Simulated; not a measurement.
# UCAM-B3LYP/STO-3G run of CHO2 (SMILES [O]C=O)

Aim: the electronic atomisation energy of CHO2 at UCAM-B3LYP/STO-3G, from 4 runs. 

The results are computed with an electronic-structure code.

54 further runs of the same task are left out: 9 that didn't finish, 45 set aside as unsound or not needed.

## Step 1: Starting point

CHO2: 4 atoms, total charge 0, spin state doublet. As SMILES, `[O]C=O`. The coordinates come from a PBE0-D4/def2-TZVP relaxation.

Bond lengths: O1–C2 1.215 Å, C2–O3 1.215 Å, C2–H4 1.171 Å. Angles: O1–C2–O3 145.7°, O1–C2–H4 107.1°, O3–C2–H4 107.1°.

## Step 2: The energy at UCAM-B3LYP/STO-3G

molecule.yaml reads:

```yaml
crystal:
  periodic: [false, false, false]
  atoms:
    - {symbol: O, position_ang: [-1.139100, 0.040200, 0.481900]}
    - {symbol: C, position_ang: [-0.004500, -0.097700, 0.071000]}
    - {symbol: O, position_ang: [1.014500, -0.755200, 0.138000]}
    - {symbol: H, position_ang: [0.184800, 0.752600, -0.711300]}
basis:
  gaussian:
    orbitals: STO-3G
magnetization:
  spin_polarized: true
  initial_magnetization: 1
hamiltonian:
  xc: {name: CAM-B3LYP}
accuracy: high
```

The run is started by

```bash
$ dft run molecule.yaml --threads 1 --pin off --max-ram 2610MiB --events-out events.jsonl --progress --plain --runs-dir runs
```

What it wrote:

```text
Warning: RAYON_NUM_THREADS=1 ignored (pool sized by the plan → 1); use --threads N
Functional definition: CAM-B3LYP
  name "CAM-B3LYP"
  parameter alpha = 0.19
  parameter beta = 0.46
  parameter omega = 0.33/bohr
  parameter ac = 0.81
  exchange = (1 - alpha - beta)*b88_x + beta*b88_x_sr(omega) + alpha*exact_x + beta*exact_x_lr(omega)
  correlation = (1 - ac)*vwn5_c + ac*lyp_c
276 factors; integrals over basis functions are off by at most 2.1e-8 eV
133 factors; integrals over basis functions are off by at most 6.1e-10 eV
mean field evaluation 1: about -5068.4173 eV, gradient 2.3e1 eV
mean field evaluation 2: about -5069.1300 eV, gradient 2.2e1 eV
mean field evaluation 4: about -5071.4697 eV, gradient 1.4e-1 eV
mean field evaluation 8: about -5071.4538 eV, gradient 8.9e-3 eV
mean field evaluation 16: about -5071.4538 eV, gradient 4.0e-5 eV
mean field evaluation 32: about -5070.7572 eV, gradient 7.5e0 eV
mean field -5071.45382347 eV, -186.3724904577 hartree, gradient 5.8e-8 eV, S^2 0.756723; 4 other end points of the search recorded, 0 dependent functions left out
reference -5071.45383272 eV, -186.3724907977 hartree; 12, 11 occupied and 4, 5 virtual orbitals, 276 factors
Total energy: -5071.45383272 eV, -186.3724907977 hartree
```

It took 2.3 s on 1 thread of Intel Xeon Platinum 8259CL at 2.50GHz (Skylake/Cascade Lake), shared host; peak memory 0.13 GiB.

## Step 3: The C atom at the same level

input.yaml reads:

```yaml
crystal:
  periodic: [false, false, false]
  atoms:
    - symbol: C
      position_ang: [0.000000, 0.000000, 0.000000]
basis:
  gaussian: {orbitals: STO-3G}
magnetization: {spin_polarized: true, initial_magnetization: 2}
hamiltonian: {xc: {name: CAM-B3LYP}}
accuracy: high
```

Run the same way, it converges to -37.32769 Eh (log not shown).

## Step 4: The H atom, same level

input.yaml reads:

```yaml
crystal:
  periodic: [false, false, false]
  atoms:
    - {symbol: H, position_ang: [0.000000, 0.000000, 0.000000]}
basis:
  gaussian: {orbitals: STO-3G}
magnetization: {spin_polarized: true, initial_magnetization: 1}
hamiltonian: {xc: {name: CAM-B3LYP}}
accuracy: high
```

The run is started by

```bash
$ dft run input.yaml --threads 1 --pin off --max-ram 2610MiB --events-out events.jsonl --progress --plain --runs-dir runs
```

What it wrote, cut to the lines that bear on the results:

```text
Warning: RAYON_NUM_THREADS=1 ignored (pool sized by the plan → 1); use --threads N
[... 8 set-up lines as earlier in the session ...]
1 factors; integrals over basis functions are off by at most 4.6e-10 eV
1 factors; integrals over basis functions are off by at most 3.0e-10 eV
mean field evaluation 1: about -12.5879 eV, gradient 0.0e0 eV
mean field evaluation 2: about -12.5879 eV, gradient 0.0e0 eV
mean field -12.58793461 eV, -0.4625980644 hartree, gradient 0.0e0 eV, S^2 0.750000; 0 other end points of the search recorded, 0 dependent functions left out
reference -12.58794100 eV, -0.4625982992 hartree; 1, 0 occupied and 0, 1 virtual orbitals, 1 factors
Total energy: -12.58794100 eV, -0.4625982992 hartree
```

Run time: 0.14 s. Hardware: 1 thread of Intel Xeon Platinum 8259CL at 2.50GHz (Skylake/Cascade Lake), shared host.

## Step 5: The O atom

molecule.yaml reads:

```yaml
crystal:
  periodic: [false, false, false]
  atoms:
    - {symbol: O, position_ang: [0.000000, 0.000000, 0.000000]}
basis:
  gaussian:
    orbitals: STO-3G
magnetization:
  spin_polarized: true
  initial_magnetization: 2
hamiltonian:
  xc: {name: CAM-B3LYP}
accuracy: high
```

Run the same way, it converges to -74.00745 Eh (log not shown).

## Step 6: What came out

At UCAM-B3LYP/STO-3G:

| quantity | value |
| --- | --- |
| molecule: total energy | -186.37249 Eh |
| molecule: ⟨S²⟩ | 0.757 |
| C atom: total energy | -37.32769 Eh |
| C atom: ⟨S²⟩ | 2.000 |
| H atom: total energy | -0.46260 Eh |
| H atom: ⟨S²⟩ | 0.750 |
| O atom: total energy | -74.00745 Eh |
| O atom: ⟨S²⟩ | 2.000 |
| electronic atomisation energy | 15.437 eV |

In words: Taking the molecule apart into free atoms costs 15.44 eV (1489 kJ/mol), before zero-point energy and without spin-orbit coupling. In a minimal basis such a difference can be off by several eV, whatever the method.
